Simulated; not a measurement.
# F on a two-dimensional sheet of FeTeS of the 1H type: an adsorbate moved over the surface

Computed with an electronic-structure code (DFT PBE+D3(BJ), scalar-relativistic, plane waves, PAW, unless a step's input says otherwise).

## Step 1: The starting structure

The structure is trigonal, space group P3m1 (No. 156). The conventional cell has a = 3.288 Å, b = 3.288 Å, c = 32.000 Å, α = 90.00°, β = 90.00°, γ = 120.00°. Around Fe (site symmetry 3m) lie 3 S at 2.45 Å and 3 Te at 2.45 Å. S (site symmetry 3m) has 3 Fe at 2.45 Å as nearest neighbours. Te (site symmetry 3m) is surrounded by 3 Fe at 2.45 Å.

Coordinates:

```
CELL_PARAMETERS angstrom
3.28824 0.00000 0.00000
-1.64412 2.84770 0.00000
0.00000 0.00000 32.00000
ATOMIC_POSITIONS crystal
Fe 0.00000 0.00000 0.50000
S 0.33333 0.66667 0.54824
Te 0.33333 0.66667 0.45176
```

## Step 7: The grid

Atoms count from 1 in the order of the input.

F is moved over the surface cell; relaxed at each place: the height of the adsorbate's atoms; substrate rigid; the origin of the map has the adsorbate above S2.

- position of F4 along the first surface vector, from above S2: 6 values from 0.000 to 0.833, periodic
- position of F4 along the second surface vector, from above S2: 6 values from 0.000 to 0.833, periodic

Relaxed at each point: the height of the adsorbate's atoms; substrate rigid. Points are written as (first, second).

The two vectors of the plane (Å): (3.293, 0.000, 0.000); (-1.647, 2.852, 0.000).

(The set-up runs are not shown.)

## Step 8: Point (0/6, 0/6) of the map's two axes

File input.yaml:

```yaml
crystal:
  lattice:
    - [3.2930574227, 0.0, 0.0]
    - [-1.6465287113, 2.8518713842, 0.0]
    - [0.0, 0.0, 18.5047802877]
  atoms:
    - { symbol: Fe, position: [0.0, 0.0, 0.3138947769], spin: 1.35 }
    - { symbol: S, position: [0.3333333333, 0.6666666667, 0.3785389601] }
    - { symbol: Te, position: [0.3333333333, 0.6666666667, 0.2161603617] }
    - { symbol: F, position: [0.3333333333, 0.6666666667, 0.4660839066], spin: 1.0 }
basis:
  ecutwfc: 420
kpoints:
  mp_grid: { grid: [9, 9, 1] }
hamiltonian:
  xc: pbe
  dispersion: d3bj
scf:
  occupations: { method: gaussian, width: 0.1 }
output:
  forces: true
  eigenvalues: true
  populations: true
magnetization:
  spin_polarized: true
relax:
  adjacent_minimum: "off"
  f_tol: 0.025
  max_steps: 16
  constraints: [{ sites: [0, 1, 2] }, { sites: [3], fix: xy }]
efield:
  axis: 3
  dipole_correction: true
  ramp_width: 0.04
```

Started as:

```console
dft run input.yaml --threads 1 --pin off --max-ram 3072MiB --backend cpu --events-out ev --progress --plain --runs-dir out
```

What time and memory should one allow on 1 thread of Arm Neoverse V2, shared host?

About 45 s, with a peak of 0.47 GiB.
